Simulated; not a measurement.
Task: a comparison of dispersion corrections of C2H4OSe, SMILES OC1C[Se]1, with the program's Python interface. Give the script and its output. Use (for the species named): B3LYP, def2-SVP basis, multiplicity 1, D3BJ dispersion.

```tsv
atom	x (Å)	y (Å)	z (Å)
O	0.1263	1.2893	-0.6543
C	-0.3093	0.3141	0.2108
C	0.5555	-0.8441	0.1451
Se	-1.0746	-1.1945	-0.7146
H	-0.7405	1.8632	-0.8321
H	-0.6849	0.6257	1.2133
H	0.7431	-1.3645	1.1346
H	1.4766	-0.7464	-0.5586
```

`run_disp.py`:
```python
import warnings

import dft
from ase import Atoms

warnings.simplefilter("ignore", dft.DeckWarning)

atoms = Atoms(["O", "C", "C", "Se", "H", "H", "H", "H"], positions=[
    [0.1263, 1.2893, -0.6543],
    [-0.3093, 0.3141, 0.2108],
    [0.5555, -0.8441, 0.1451],
    [-1.0746, -1.1945, -0.7146],
    [-0.7405, 1.8632, -0.8321],
    [-0.6849, 0.6257, 1.2133],
    [0.7431, -1.3645, 1.1346],
    [1.4766, -0.7464, -0.5586],
])
system = dft.Crystal.molecule_from_ase(atoms)

setup = system.calculation().basis(gaussian="def2-SVP")
for name in ["b3lyp", "pbe0"]:
    for correction in ("d3bj", "d4"):
        data = setup.functional(name, dispersion=correction).run().report
        print(f"{name:8s} {correction:5s} total {data['free_energy_ev']:.5f} eV, of which dispersion {1000 * data['dispersion']['energy']['ev']:.2f} meV")
```

`python run_disp.py` gives:
```text
b3lyp    d3bj  total -69524.51117 eV, of which dispersion -289.50 meV
b3lyp    d4    total -69524.47951 eV, of which dispersion -257.85 meV
pbe0     d3bj  total -69511.13709 eV, of which dispersion -138.03 meV
pbe0     d4    total -69511.12968 eV, of which dispersion -130.62 meV
```

Reading the output:
- Total energies depend on the basis set; only differences at equal settings carry meaning.
- The geometry is a force-field or estimated start, not a minimum of this method, and the basis set is short of its limit. D4 holds the three-body term, and d3bj doesn't.
- b3lyp holds the VWN-RPA fit, as in Gaussian; the form of ORCA and Turbomole is b3lyp5.
- The whole script took 15 s on 1 thread of Arm Neoverse V1, with other jobs on the host, peak memory 0.26 GiB.

(Lines on the test bed's own set-up are left out of the output.)
